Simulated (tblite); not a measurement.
# C7H15OP2: the cost of one run

Computed with tblite 0.8.0 and PySCF 2.14.0, with density-fitted response routines of our own, on a single molecule, in the gas phase or a continuum. Atoms are numbered from 0 throughout.

## 1. The molecule as given

25 atoms, charge 1, multiplicity 1; geometry from: force field or distance geometry start.

Bonds of the start (Å): C0–P1 1.83, P1–C2 1.80, C2–P3 1.84, P1–C4 1.79, C4–C5 1.51, C5–C6 1.48, C6–O7 1.24, C6–C8 1.49, C8–C9 1.51, C9–P1 1.81, C0–H10 1.11, C0–H11 1.12, C0–H12 1.09, C2–H13 1.11, C2–H14 1.12, P3–H15 1.45, P3–H16 1.46, C4–H17 1.12, C4–H18 1.10, C5–H19 1.12, C5–H20 1.10, C8–H21 1.11, C8–H22 1.11, C9–H23 1.11, C9–H24 1.11.

## 2. Relaxing the molecule with GFN2-xTB

Job settings and geometry (Å):

```
{"job": {"kind": "relax", "xc": "GFN2-xTB", "basis": "xTB"}, "charge": 1, "multiplicity": 1}
C      1.579100    -1.888100     0.697200
P      0.476200    -0.557800     0.084800
C      1.367600     0.630900    -0.927000
P      1.861100     2.098500     0.068000
C     -0.762900    -1.363200    -0.933000
C     -1.894100    -0.392000    -1.187600
C     -1.752500     0.898900    -0.472800
O     -1.838800     1.935400    -1.141700
C     -1.511600     1.020100     0.992100
C     -0.381600     0.164000     1.503100
H      1.504500    -2.701300    -0.055400
H      1.117100    -2.229800     1.657600
H      2.600100    -1.552100     0.895300
H      2.222300     0.145500    -1.447500
H      0.656600     0.966200    -1.728400
H      2.442300     3.173200    -0.705800
H      2.689500     1.756300     1.223800
H     -0.264700    -1.600400    -1.912800
H     -1.122700    -2.292700    -0.461700
H     -2.849300    -0.866900    -0.860700
H     -1.965200    -0.212300    -2.272200
H     -1.234800     2.073500     1.210100
H     -2.427700     0.734000     1.549900
H     -0.829300    -0.670700     2.083500
H      0.307700     0.754800     2.150300
```

Command:

```
$ OMP_NUM_THREADS=1 python probes_run.py task.json out
```

One launch serves the whole session: the jobs run in the order shown.

Q: Estimate the wall time and peak memory of this first job on 1 thread of Arm Neoverse N1, shared host.

About 3.1 s, with a peak of 0.18 GiB.
